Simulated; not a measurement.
**GaP₂H (singlet): from Hartree-Fock to the top rungs at distance P2–P3 = 3.164 Å, cc-pVDZ**

One table from this session's results is given with a row withheld; the runs are named, their logs left out.

Method: cc-pVDZ, core rule «outside noble gas», up to 24 orbitals frozen; program: unnamed code, Gaussian basis.

The runs, in order: UHF; CCSD(T) on RHF; CCSD(T) on UHF; BCCD(T) on RHF; CISD; CCSDT(Q) on RHF; CCSDT(Q) on UHF; CASSCF and MRCISD+Q, 2 electrons in 2 orbitals; CASSCF and NEVPT2, 2 electrons in 2 orbitals.

37 further runs of the same task are left out: 2 for a mislabelled method, 2 for a known fault of the program, 26 that didn't finish, 7 set aside as unsound or not needed.

### The system

The geometry derives from a PBE0/def2-TZVP stationary point (not a proven minimum). One bond is set to the value named and the two fragments are kept rigid. No spin-orbit coupling is included. The filled d shell of Ga may be among the frozen orbitals whatever the setting's name suggests; the logs give the count.

4 atoms, charge 0, spin multiplicity 1.

Atoms are counted from 1 here; the program's logs count them from 0.

Bond lengths: Ga1–P2 2.452 Å, P2–H4 1.608 Å. Angles: Ga1–P2–H4 53.9°.

The first run:

Input file in.yaml:

```yaml
crystal:
  periodic: [false, false, false]
  atoms:
    - {symbol: Ga, position_ang: [-0.000005, -0.300988, 2.406790]}
    - {symbol: P, position_ang: [0.000004, -0.483861, -0.038136]}
    - {symbol: P, position_ang: [-0.000016, -0.097090, -3.178407]}
    - {symbol: H, position_ang: [0.000017, 0.881940, 0.809753]}
basis:
  gaussian: {orbitals: cc-pVDZ}
magnetization: {spin_polarized: true, initial_magnetization: 0}
hamiltonian: {xc: hf}
output: {orbitals: {seedname: orbitals}}
```

Run with:

```
dft run in.yaml --threads 1 --pin off --events-out ev --progress --plain --max-ram 2393MiB
```

Among the steps run: UHF; CCSD(T) on RHF; CCSD(T) on UHF; BCCD(T) on RHF; CISD; CCSDT(Q) on RHF; CCSDT(Q) on UHF; CASSCF and MRCISD+Q, 2 electrons in 2 orbitals; CASSCF and NEVPT2, 2 electrons in 2 orbitals.

One of the session's tables, all rows but one given; the rest of the session is left out.

| method | from RCCSDT(Q) (meV) |
| --- | --- |
| RHF | +10031.2 |
| RMP2 | +2576.6 |
| UMP2 | +1687.8 |
| RCCSD | +1088.6 |
| UCCSD | -30.8 |
| RCCSD(T) | ? |
| UCCSD(T) | -558.1 |
| BCCD(T) | +437.0 |
| RCCSDT | +271.7 |
| UCCSDT | -1157.3 |
| RCCSDT(Q) | 0 |
| UCCSDT(Q) | -1457.8 |
| CASSCF pair | +8506.6 |
| NEVPT2 pair | +2202.9 |
| MRCISD pair | +1772.4 |
| MRCISD+Q pair | +636.2 |

**Question.** Estimate the row for RCCSD(T).

**Answer.** from RCCSDT(Q) (meV): +420.7. In the column «from RCCSDT(Q) (meV)» it lies between RCCSDT (+271.7) and BCCD(T) (+437.0).

Not comparable, so not listed: CISD (they don't share determinant, frozen orbitals or solution with the rows shown, or repeat one).

To keep in mind: The determinant is far from a pure spin state, so its energy mixes those of several spin states (harmless only where they are near-degenerate, as at dissociation). The report flags that the cluster equations may have other roots. Left out of the table: UHF (another determinant or state than the rows shown). The program flags RCCSD(T), UCCSD(T), BCCD(T), RCCSDT(Q), UCCSDT(Q) as in doubt, so the zero of the table is itself unsure. Warnings: restricted reference is unstable; spin contamination; coupled cluster took another determinant than the lowest; large T1 diagnostic. Restricted and unrestricted rows rest on different reference determinants; where their highest levels disagree by more than a few hundredths of an eV, they describe different states and don't form one ladder. Warnings in the runs' records: large orbital response.

Time and hardware: 9 timed runs behind this (inputs of 4 atoms) needed 4.6 s to 10 min of wall time each (median 44 s), on one thread of Arm Neoverse V2. For example: BCCD(T)/cc-pVDZ, 44 s; CCSD(T)/cc-pVDZ (2 runs), 57 s to 2.4 min each; CCSDT(Q)/cc-pVDZ (2 runs), 1.9 to 10 min each. Each time covers all that its run computed. The hosts were shared, and the program was a development build.
